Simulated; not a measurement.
# Ge: from a guess to a relaxed structure

The task: take a trial cell of Ge to zero force and stress.

Program: an electronic-structure code. Level of theory: DFT PBE, scalar-relativistic, plane waves, PAW. These are calculated values, not measurements.

### Step 1. The structure to begin with

It takes space group P-6m2 (No. 187, hexagonal). Conventional cell: a = 4.607 Å, b = 4.607 Å, c = 3.395 Å, α = 90.00°, β = 90.00°, γ = 120.00°. Ge (site symmetry mm2) has 2 Ge at 2.14 Å as nearest neighbours.

Structure file:

```xyz
3
Lattice="4.6073 0.0000 0.0000 -2.3037 3.9900 0.0000 0.0000 0.0000 3.3949" Properties=species:S:1:pos:R:3 pbc="T T T"
Ge   -1.2358    3.3735    0.0000
Ge    0.0000    1.2331    0.0000
Ge    1.2358    3.3735    0.0000
```

Recipe of the guess: random cell by space group and Wyckoff sites (P-6m2, No. 187). The dimensions are guesses.

### Step 2. A first look at the guess

The input, input.yaml:

```yaml
crystal:
  lattice:
    - [4.60730453, 0.0, 0.0]
    - [-2.30365227, 3.99004277, 0.0]
    - [0.0, 0.0, 3.39487853]
  atoms:
    - { symbol: Ge, position: [0.15451989, 0.84548011, 0.0] }
    - { symbol: Ge, position: [0.15451989, 0.30903978, 0.0] }
    - { symbol: Ge, position: [0.69096022, 0.84548011, 0.0] }
basis:
  ecutwfc: 420
kpoints:
  mp_grid: { grid: [6, 6, 6] }
hamiltonian:
  xc: pbe
scf:
  occupations: { method: gaussian, width: 0.1 }
  lower_state_search: "off"
output:
  forces: true
  stress: true
  eigenvalues: true
```

On the command line:

```sh
$ dft run input.yaml --threads 1 --pin off --max-ram 2560MiB --backend cpu --events-out ev --progress --plain --runs-dir out
```

The program printed, cut to the lines that bear on the results:

```text
Warning: RAYON_NUM_THREADS=1 ignored (pool sized by the plan → 1); use --threads N
[...]
Pseudopotentials: kind: paw
Pseudopotential: Ge, paw, valence charge 14, recommended cutoff 420 eV (normal), Ge.paw
Functional definition: PBE
[...]
Crystal: 3 atoms, lattice volume = 62.409 Å³
Basis set: ecut = 420 eV, 1253 PW (Γ), exchange–correlation on 64×64×48 points (8 copies of the dense FFT grid, shifted against one another)
Bands: 26, of which v1, the nominal top of the filled ones, is band 21 counted from 1 (20 counted from 0)
Symmetry: 12 space group operations
Space group: P-6m2 (ITA 187), of the structure as read, at distance tolerance 4.0e-5 Å
k-points: 28 of 216 (time reversal used)
[...]
SCF iter   1: F=—  HF=-12880.334430 eV  |F-HF|=—  |Δ(HF+E_count)|=         —  Δρ=3.94e-3  dr2=9.88e-3  ethr=1.77e-3  ⟨swp⟩=5.8  Hψ=3052  notcnv=0
[...]
SCF iter   6: F=-12880.336293 eV  HF=-12880.336293 eV  |F-HF|=3.19e-8  |Δ(HF+E_count)|=   3.83e-8  Δρ=6.39e-6  dr2=3.23e-8  ethr=2.38e-10  ⟨swp⟩=7.3  Hψ=3264  notcnv=0
[...]
SCF converged after 6 iterations
Free energy (F): -12880.336293 eV
[...]
E sigma→0 (E₀):  -12880.333439 eV
Entropy (-TS):   -0.005707 eV (-1.902 meV/atom)
Fermi energy:    9.627113 eV
[...]
--- Forces (eV/Å), atoms counted from 1 ---
  atom   1  Ge     5.80153271    -3.34951647     0.00000000
  atom   2  Ge    -0.00000000     6.69903294    -0.00000000
  atom   3  Ge    -5.80153270    -3.34951647     0.00000000
[...]
--- Stress (GPa, compression-positive) ---
       46.187273       0.000000       0.000000
        0.000000      46.187273      -0.000000
        0.000000      -0.000000       1.274732
  P = ⅓ Tr σ = 31.2164 GPa (312.164 kbar)
--- Band table (eV; the first three rows and the last of 28) ---
  k-point 0: bands = ["-16.2772", "-16.0166", "-16.0166", "-15.8299", "-15.6106", "-15.5780", "-15.5780", "-15.3586", "-15.3586", "-15.3314", "-15.3314", "-15.3272", "-15.2662", "-15.2662", "-15.0287", "-4.7332", "2.6680", "4.7016", "4.7016", "6.6091", "6.6091", "8.6934", "12.5250", [...]
[...]
```

Wall time 7.2 s (1 thread of Arm Neoverse N1, shared host); peak memory 0.35 GiB.

From the probe: pressure 31.2 GPa, largest force 6.70 eV/Å, gap on this mesh none (metal). A guess like this is first relaxed loosely on the coarse mesh.

### Step 3. Coarse relaxation

input.yaml, as its differences from that of step 2:

```diff
@@ -22 +22,6 @@
   eigenvalues: true
+relax:
+  adjacent_minimum: "off"
+  f_tol: 0.04
+  max_steps: 70
+  cell: { stress_tol: 0.4 }
```

On the command line:

```sh
$ dft run input.yaml --threads 1 --pin off --max-ram 2560MiB --backend cpu --events-out ev --progress --plain --runs-dir out
```

The program printed:

```text
Warning: RAYON_NUM_THREADS=1 ignored (pool sized by the plan → 1); use --threads N
Engine: dft, aarch64-unknown-linux-gnu
[... 3 set-up lines as earlier in the session ...]
  parameter kappa = 0.804
  parameter beta = 0.06672455060314922
  exchange = pbe_x(kappa = kappa, mu = beta*pi^2/3)
  correlation = pbe_c(beta = beta)
Crystal: 3 atoms, lattice volume = 62.409 Å³
Basis set: ecut = 420 eV, 1253 PW (Γ), exchange–correlation on 64×64×48 points (8 copies of the dense FFT grid, shifted against one another)
Bands: 26, of which v1, the nominal top of the filled ones, is band 21 counted from 1 (20 counted from 0)
[... 2 set-up lines as earlier in the session ...]
k-points: 28 of 216 (time reversal used)
Non-local potential: Ge, projectors of the file, l = 0: 2, l = 1: 2, l = 2: 3, l = 3: 1
PAW form: soft (Blöchl's): semilocal exchange-correlation on the pseudo side does not see the compensation charge
PAW one-centre angular grid: Ge, 590 points (default); XC on 64 Gauss nodes
Initial density: superposition of atomic densities (neutral atoms: chi_scale 0, normalization atom), corrected by the library's trained network
Initial wavefunctions: pseudopotential atomic-orbital guess
Functional: x = pbe(κ = 0.804, μ = 0.2195149727645171), c = pbe(β = 0.06672455060314922)
SCF iter   1: F=—  HF=-12880.334430 eV  |F-HF|=—  |Δ(HF+E_count)|=         —  Δρ=3.94e-3  dr2=9.88e-3  ethr=1.77e-3  ⟨swp⟩=5.8  Hψ=3052  notcnv=0
preconditioner: auto → LDOS  [metal: Δε(μ)=0.102 eV  Ē_g=23.367 eV  σ=0.100 eV  W_gap=0.50  n_scr=20 (ndim 8)  ℏωp=30.5 eV  f_vac=0.072  D(μ)=1.29/eV (n_scr^D=8)  β→1.0]
SCF iter   2: F=—  HF=-12880.336199 eV  |F-HF|=—  |Δ(HF+E_count)|=   1.77e-3  Δρ=9.05e-4  dr2=5.94e-4  ethr=2.35e-5  ⟨swp⟩=2.0  Hψ=1206  notcnv=0  defer=6
SCF iter   3: F=—  HF=-12880.336289 eV  |F-HF|=—  |Δ(HF+E_count)|=   8.93e-5  Δρ=2.25e-4  dr2=3.15e-5  ethr=1.42e-6  ⟨swp⟩=3.0  Hψ=1320  notcnv=0  defer=6
SCF iter   4: F=—  HF=-12880.336304 eV  |F-HF|=—  |Δ(HF+E_count)|=   1.51e-5  Δρ=1.62e-4  dr2=1.36e-5  ethr=7.49e-8  ⟨swp⟩=2.0  Hψ=1309  notcnv=0  defer=6
SCF iter   5: F=—  HF=-12880.336293 eV  |F-HF|=—  |Δ(HF+E_count)|=   1.11e-5  Δρ=2.56e-5  dr2=4.34e-7  ethr=3.25e-8  ⟨swp⟩=2.0  Hψ=1306  notcnv=0  defer=6
SCF iter   6: F=-12880.336293 eV  HF=-12880.336293 eV  |F-HF|=3.18e-8  |Δ(HF+E_count)|=   3.83e-8  Δρ=6.38e-6  dr2=3.22e-8  ethr=2.38e-10  ⟨swp⟩=7.3  Hψ=3264  notcnv=0
SCF 1 converged in 6 iterations: F = -12880.336293 eV  dr2 = 3.22e-8
relax step   1: F+E_penalty+E_count = -12880.33629252 eV  Δ(F+E_penalty+E_count) = +0.000e0 eV  max|allowed force component| = 6.699e0 eV/Å  Δτ_max = 0.0000 Å  P = +31.216 GPa  Ω = 62.409 Å³  (6 SCF iters, dr2 threshold 1.00e-7 eV, accepted)
Crystal: 3 atoms, lattice volume = 68.973 Å³
Basis set: ecut = 420 eV, 1283 PW (Γ), exchange–correlation on 64×64×48 points (8 copies of the dense FFT grid, shifted against one another)
Initial density: handed on by an earlier stage of this run
Initial wavefunctions: those handed on with the density
iter 1 solved again at ethr=2.88e-4 eV; its pass at ethr=3.10e-3 eV (dr2=1.21e-1 eV) is discarded
SCF iter   1: F=—  HF=-12882.243566 eV  |F-HF|=—  |Δ(HF+E_count)|=         —  Δρ=9.49e-3  dr2=1.22e-1  ethr=2.88e-4  ⟨swp⟩=1.0  Hψ=4438  notcnv=0
preconditioner: auto → LDOS  [metal: Δε(μ)=0.027 eV  Ē_g=22.786 eV  σ=0.100 eV  W_gap=0.15  n_scr=20 (ndim 8)  ℏωp=29.0 eV  f_vac=0.093  D(μ)=2.37/eV (n_scr^D=20)  β→1.0]
SCF iter   2: F=—  HF=-12882.223642 eV  |F-HF|=—  |Δ(HF+E_count)|=   1.99e-2  Δρ=6.47e-3  dr2=4.87e-2  ethr=2.88e-4  ⟨swp⟩=2.8  Hψ=1544  notcnv=0
SCF iter   3: F=—  HF=-12882.213879 eV  |F-HF|=—  |Δ(HF+E_count)|=   9.76e-3  Δρ=1.41e-3  dr2=2.41e-3  ethr=1.16e-4  ⟨swp⟩=2.8  Hψ=1476  notcnv=0  defer=1
SCF iter   4: F=—  HF=-12882.213979 eV  |F-HF|=—  |Δ(HF+E_count)|=   1.01e-4  Δρ=3.36e-4  dr2=1.35e-4  ethr=5.75e-6  ⟨swp⟩=2.0  Hψ=879  notcnv=0  defer=1
SCF iter   5: F=—  HF=-12882.214044 eV  |F-HF|=—  |Δ(HF+E_count)|=   6.41e-5  Δρ=1.23e-4  dr2=8.32e-6  ethr=3.21e-7  ⟨swp⟩=2.0  Hψ=1318  notcnv=0  defer=1
SCF iter   6: F=—  HF=-12882.214034 eV  |F-HF|=—  |Δ(HF+E_count)|=   9.51e-6  Δρ=4.72e-5  dr2=7.10e-7  ethr=1.98e-8  ⟨swp⟩=2.0  Hψ=1320  notcnv=0  defer=1
SCF iter   7: F=-12882.214034 eV  HF=-12882.214034 eV  |F-HF|=2.85e-9  |Δ(HF+E_count)|=   4.06e-7  Δρ=8.48e-6  dr2=2.74e-8  ethr=7.14e-10  ⟨swp⟩=5.2  Hψ=3239  notcnv=0
SCF 2 converged in 7 iterations: F = -12882.214034 eV  dr2 = 2.74e-8
relax step   2: F+E_penalty+E_count = -12882.21403448 eV  Δ(F+E_penalty+E_count) = -1.878e0 eV  max|allowed force component| = 1.839e0 eV/Å  Δτ_max = 0.0547 Å  P = +11.665 GPa  Ω = 68.973 Å³  energy of the carried Pulay correction = -1.445e-3 eV  (7 SCF iters, dr2 threshold 3.00e-7 eV, accepted)
Crystal: 3 atoms, lattice volume = 70.492 Å³
Basis set: ecut = 420 eV, 1385 PW (Γ), exchange–correlation on 64×64×48 points (8 copies of the dense FFT grid, shifted against one another)
iter 1 solved again at ethr=5.86e-5 eV; its pass at ethr=3.10e-3 eV (dr2=2.46e-2 eV) is discarded
SCF iter   1: F=—  HF=-12882.822197 eV  |F-HF|=—  |Δ(HF+E_count)|=         —  Δρ=4.32e-3  dr2=2.54e-2  ethr=5.86e-5  ⟨swp⟩=1.1  Hψ=4284  notcnv=0
preconditioner: auto → LDOS  [insulator: Δε(μ)=0.140 eV  Ē_g=22.571 eV  σ=0.100 eV  W_gap=0.58  n_scr=20 (ndim 8)  ℏωp=28.7 eV  f_vac=0.090  D(μ)=1.18/eV (n_scr^D=6)  ε∞_Penn≈2.6  β→1.0]
SCF iter   2: F=—  HF=-12882.818922 eV  |F-HF|=—  |Δ(HF+E_count)|=   3.27e-3  Δρ=2.60e-3  dr2=9.74e-3  ethr=5.86e-5  ⟨swp⟩=2.0  Hψ=1455  notcnv=0
SCF iter   3: F=—  HF=-12882.816604 eV  |F-HF|=—  |Δ(HF+E_count)|=   2.32e-3  Δρ=7.72e-4  dr2=8.95e-4  ethr=2.32e-5  ⟨swp⟩=2.1  Hψ=1410  notcnv=0
SCF iter   4: F=—  HF=-12882.816463 eV  |F-HF|=—  |Δ(HF+E_count)|=   1.41e-4  Δρ=1.71e-4  dr2=3.78e-5  ethr=2.13e-6  ⟨swp⟩=2.0  Hψ=863  notcnv=0
SCF iter   5: F=—  HF=-12882.816463 eV  |F-HF|=—  |Δ(HF+E_count)|=   2.16e-7  Δρ=3.46e-5  dr2=7.76e-7  ethr=9.00e-8  ⟨swp⟩=3.0  Hψ=1352  notcnv=0
SCF iter   6: F=-12882.816463 eV  HF=-12882.816463 eV  |F-HF|=6.68e-8  |Δ(HF+E_count)|=   3.15e-7  Δρ=1.50e-5  dr2=7.63e-8  ethr=7.14e-10  ⟨swp⟩=6.0  Hψ=3318  notcnv=0
SCF 3 converged in 6 iterations: F = -12882.816463 eV  dr2 = 7.63e-8
relax step   3: F+E_penalty+E_count = -12882.81646259 eV  Δ(F+E_penalty+E_count) = -6.024e-1 eV  max|allowed force component| = 7.776e-1 eV/Å  Δτ_max = 0.0202 Å  P = +4.724 GPa  Ω = 70.492 Å³  energy of the carried Pulay correction = -1.759e-3 eV  (6 SCF iters, dr2 threshold 3.00e-7 eV, accepted)
[... from here on, the SCF cycles and remarks between the steps are left out ...]
relax step   4: F+E_penalty+E_count = -12883.24556953 eV  Δ(F+E_penalty+E_count) = -4.291e-1 eV  max|allowed force component| = 1.991e-1 eV/Å  Δτ_max = 0.0157 Å  P = +1.776 GPa  Ω = 70.164 Å³  energy of the carried Pulay correction = -1.692e-3 eV  (6 SCF iters, dr2 threshold 3.00e-7 eV, accepted)
relax step   5: F+E_penalty+E_count = -12883.71070300 eV  Δ(F+E_penalty+E_count) = -4.651e-1 eV  max|allowed force component| = 3.791e-2 eV/Å  Δτ_max = 0.0077 Å  P = -0.126 GPa  Ω = 68.726 Å³  energy of the carried Pulay correction = -1.393e-3 eV  (6 SCF iters, dr2 threshold 3.00e-7 eV, accepted)
relax step   6: F+E_penalty+E_count = -12883.98721110 eV  Δ(F+E_penalty+E_count) = -2.765e-1 eV  max|allowed force component| = 6.825e-2 eV/Å  Δτ_max = 0.0015 Å  P = +0.239 GPa  Ω = 66.239 Å³  energy of the carried Pulay correction = -8.610e-4 eV  (6 SCF iters, dr2 threshold 3.00e-7 eV, accepted)
relax step   7: F+E_penalty+E_count = -12884.00238005 eV  Δ(F+E_penalty+E_count) = -1.517e-2 eV  max|allowed force component| = 3.576e-2 eV/Å  Δτ_max = 0.0012 Å  P = +1.133 GPa  Ω = 65.114 Å³  energy of the carried Pulay correction = -6.136e-4 eV  (6 SCF iters, dr2 threshold 3.00e-7 eV, accepted)
relax step   8: F+E_penalty+E_count = -12884.00977984 eV  Δ(F+E_penalty+E_count) = -7.400e-3 eV  max|allowed force component| = 2.378e-4 eV/Å  Δτ_max = 0.0016 Å  P = +0.086 GPa  Ω = 66.065 Å³  energy of the carried Pulay correction = -8.230e-4 eV  (4 SCF iters, dr2 threshold 3.00e-7 eV, accepted)
relax step   9: F+E_penalty+E_count = -12884.05354535 eV  Δ(F+E_penalty+E_count) = -4.377e-2 eV  max|allowed force component| = 1.844e-4 eV/Å  Δτ_max = 0.0000 Å  P = +1.280 GPa  Ω = 66.065 Å³  stress off target by 1.81e0 GPa  SCF on the basis re-selected at this cell (its energy is not comparable with the rows above)  (6 SCF iters)
relax step  10: F+E_penalty+E_count = -12884.06021716 eV  Δ(F+E_penalty+E_count) = -6.672e-3 eV  max|allowed force component| = 4.338e-4 eV/Å  Δτ_max = 0.0000 Å  P = +0.108 GPa  Ω = 67.357 Å³  energy of the carried Pulay correction = -2.384e-4 eV  (5 SCF iters, dr2 threshold 3.00e-7 eV, accepted)
iter 1 solved again at ethr=1.03e-7 eV; its pass at ethr=3.10e-3 eV (dr2=4.33e-5 eV) is discarded
SCF iter   1: F=—  HF=-12884.050667 eV  |F-HF|=—  |Δ(HF+E_count)|=         —  Δρ=8.54e-4  dr2=1.81e-5  ethr=1.03e-7  ⟨swp⟩=2.6  Hψ=4476  notcnv=0
preconditioner: auto → LDOS  [insulator: Δε(μ)=0.151 eV  Ē_g=22.743 eV  σ=0.100 eV  W_gap=0.51  n_scr=14 (ndim 8)  ℏωp=29.3 eV  f_vac=0.099  D(μ)=1.02/eV (n_scr^D=6)  ε∞_Penn≈2.7  β→1.0]
SCF iter   2: F=—  HF=-12884.060428 eV  |F-HF|=—  |Δ(HF+E_count)|=   9.76e-3  Δρ=5.81e-5  dr2=8.71e-6  ethr=4.31e-8  ⟨swp⟩=2.9  Hψ=957  notcnv=0
SCF iter   3: F=—  HF=-12884.060404 eV  |F-HF|=—  |Δ(HF+E_count)|=   2.39e-5  Δρ=4.39e-5  dr2=1.04e-6  ethr=2.07e-8  ⟨swp⟩=2.0  Hψ=902  notcnv=0
SCF iter   4: F=—  HF=-12884.060426 eV  |F-HF|=—  |Δ(HF+E_count)|=   2.21e-5  Δρ=3.57e-6  dr2=6.65e-9  ethr=2.47e-9  ⟨swp⟩=2.0  Hψ=902  notcnv=0
SCF iter   5: F=—  HF=-12884.060426 eV  |F-HF|=—  |Δ(HF+E_count)|=   9.14e-8  Δρ=1.46e-6  dr2=7.97e-10  ethr=4.57e-12  ⟨swp⟩=5.8  Hψ=3086  notcnv=0
SCF iter   6: F=-12884.060426 eV  HF=-12884.060426 eV  |F-HF|=1.27e-10  |Δ(HF+E_count)|=   1.07e-9  Δρ=3.10e-7  dr2=4.01e-11  ethr=1.90e-12  ⟨swp⟩=4.0  Hψ=2306  notcnv=0
SCF 11 converged in 6 iterations: F = -12884.060426 eV  dr2 = 4.01e-11
relax step  11: F+E_penalty+E_count = -12884.06042640 eV  Δ(F+E_penalty+E_count) = -2.092e-4 eV  max|allowed force component| = 4.314e-4 eV/Å  Δτ_max = 0.0000 Å  P = +0.099 GPa  Ω = 67.357 Å³  stress off target by 1.44e-1 GPa  SCF on the basis re-selected at this cell (its energy is not comparable with the rows above)  (6 SCF iters)
basis re-selected at this cell: Δ(F+E_penalty+E_count) = -2.092e-4 eV, ΔP = -0.009 GPa vs the last step (what re-selecting the basis moved, of the pressure what is left beyond the Pulay correction that the steps carried, after the strain that the cell walked since its last selection, with what the two solves' SCF thresholds leave and, on support functions, any second-order correction that the steps lacked; it is no measure of the basis error at this ecutwfc). This SCF's stress stands 1.44e-1 GPa from its target on what of the cell is left free (relax.cell.stress_tol is 4.00e-1 GPa) and its largest allowed force component is 4.31e-4 eV/Å (relax.f_tol is 4.00e-2 eV/Å): within both
SCF converged after 6 iterations
Free energy (F): -12884.060426 eV
Harris-Foulkes:  -12884.060426 eV  (|F-HF|=1.27e-10)
Internal energy: -12884.055321 eV  (E = F + TS)
E sigma→0 (E₀):  -12884.057874 eV
Entropy (-TS):   -0.005106 eV (-1.702 meV/atom)
Fermi energy:    8.426058 eV
--- Per-component energies (eV) ---
  E_band       = -447.221695
  E_kinetic    = 331.130067
  E_local      = -7455.691945  (includes V_loc(G=0)·N_el)
  E_nonlocal   = 1249.456844
  E_hartree    = 3273.905894
  E_xc         = -226.025837
  E_vxc        = -192.721588  (∫ρ·V_xc dr)
  E_paw        = -6053.345716  (= ΣΔE_a)
  E_vpaw       = -927.207364  (= ΣTr[D̂ρ^β])
  E_aug_tail   = 0.000970  (compensation charges beyond the density's cutoff)
  E_ewald      = -4003.485597
  E_smearing   = -0.005106  (= −TS)
  E_closure    = 0.000000  (closes the sum)
  Σ components = -12884.060426   (vs F -12884.060426, Δ=0.00e0)
--- Forces (eV/Å), atoms counted from 1 ---
  atom   1  Ge     0.00037361    -0.00021570    -0.00000000
  atom   2  Ge    -0.00000000     0.00043141    -0.00000000
  atom   3  Ge    -0.00037361    -0.00021570     0.00000000
  max |Σ_I F_I| component: 5.42e-20 eV/Å
--- Stress (GPa, compression-positive) ---
        0.143725       0.000000       0.000000
       -0.000000       0.143725      -0.000000
        0.000000      -0.000000       0.009539
  P = ⅓ Tr σ = 0.0990 GPa (0.990 kbar)
--- Band table (eV; the first three rows and the last of 28) ---
  k-point 0: bands = ["-16.3728", "-16.3188", "-16.3188", "-16.2535", "-16.2038", "-16.2038", "-16.1745", "-16.1359", "-16.1359", "-16.1086", "-16.1086", "-16.0898", "-16.0799", "-16.0799", "-16.0334", "-4.2798", "1.1042", "1.1042", "2.4254", "5.2321", "5.2321", "11.0878", "15.0340", "15.0783", "16.5340", "16.5340"]
  k-point 1: bands = ["-16.3468", "-16.3036", "-16.3036", "-16.2277", "-16.2000", "-16.1680", "-16.1680", "-16.1573", "-16.1573", "-16.1061", "-16.1013", "-16.1013", "-16.0954", "-16.0954", "-16.0324", "-3.7391", "1.6410", "1.6410", "2.9312", "5.7542", "5.7542", "10.5548", "11.6318", "15.1587", "15.1587", "15.5917"]
  k-point 2: bands = ["-16.3161", "-16.2865", "-16.2865", "-16.2503", "-16.1995", "-16.1995", "-16.1553", "-16.1387", "-16.1262", "-16.1262", "-16.1230", "-16.1230", "-16.0466", "-16.0466", "-16.0303", "-2.1736", "3.2513", "3.2513", "4.2534", "5.6583", "7.1527", "7.1527", "10.3278", "10.3278", "13.2347", "13.9526"]
  k-point 27: bands = ["-16.2525", "-16.2229", "-16.2229", "-16.2127", "-16.2127", "-16.2046", "-16.1737", "-16.1737", "-16.1579", "-16.1489", "-16.1489", "-16.1189", "-16.0631", "-16.0631", "-16.0256", "0.9737", "0.9741", "4.0140", "4.4652", "4.4655", "6.7579", "9.4564", "9.4565", "10.9593", "14.0713", "15.1124"]
--- Relaxed structure (9 steps of the walk, 9 accepted, 2 SCFs on fresh bases) ---
  F+E_penalty+E_count = -12884.06042640 eV   max|allowed force component| = 4.314e-4 eV/Å   (the final SCF, on the basis selected at the relaxed cell)
  cell:  # Å, volume = 67.3567 Å³
    - [5.3603949178832755, 3.358607367709572e-9, 2.0952122037864048e-27]
    - [-2.6801974618502773, 4.642238171524613, 2.895985261685148e-18]
    - [-6.3186612707671246e-34, 2.464013235786963e-18, 2.7068029884087372]
  atoms:
    - { symbol: Ge, position: [0.1666639101235894, 0.8333360898764105, 2.641038719149164e-19] }
    - { symbol: Ge, position: [0.16666391012358947, 0.33332782024717894, -5.28207744403061e-19] }
    - { symbol: Ge, position: [0.666672179752821, 0.8333360898764103, 2.641038724881446e-19] }
```

It took 1.8 min on 1 thread of Arm Neoverse N1, shared host; peak memory 0.37 GiB.

The steps of the relaxation:

| step | energy from step 1 (eV/cell) | largest force component (eV/Å) | pressure (GPa) | volume (Å³) |
| --- | --- | --- | --- | --- |
| 1 | 0.0000 | 6.6990 | 31.22 | 62.41 |
| 2 | -1.8777 | 1.8392 | 11.66 | 68.97 |
| 3 | -2.4802 | 0.7776 | 4.72 | 70.49 |
| 4 | -2.9093 | 0.1991 | 1.78 | 70.16 |
| 5 | -3.3744 | 0.0379 | -0.13 | 68.73 |
| 6 | -3.6509 | 0.0683 | 0.24 | 66.24 |
| 7 | -3.6661 | 0.0358 | 1.13 | 65.11 |
| 8 | -3.6735 | 0.0002 | 0.09 | 66.06 |
| 9 | -3.7173 | 0.0002 | 1.28 | 66.06 |
| 10 | -3.7239 | 0.0004 | 0.11 | 67.36 |
| 11 | -3.7241 | 0.0004 | 0.10 | 67.36 |

Step 1 is the start. Steps 9, 11 each repeat the geometry before them on a plane-wave basis chosen anew, so the energy can jump there without any move.

|  | before | after | change |
| --- | --- | --- | --- |
| a (Å) | 4.607 | 5.360 | +16.3 % |
| b (Å) | 4.607 | 5.360 | +16.3 % |
| c (Å) | 3.395 | 2.707 | -20.3 % |
| volume (Å³/atom) | 20.80 | 22.45 | +7.9 % |
| shortest distance (Å) | 2.136 | 2.680 | +25.5 % |
| space group (0.01 Å) | P-6m2 | P6/mmm | changed |

(Continued in part 2 of 2.)
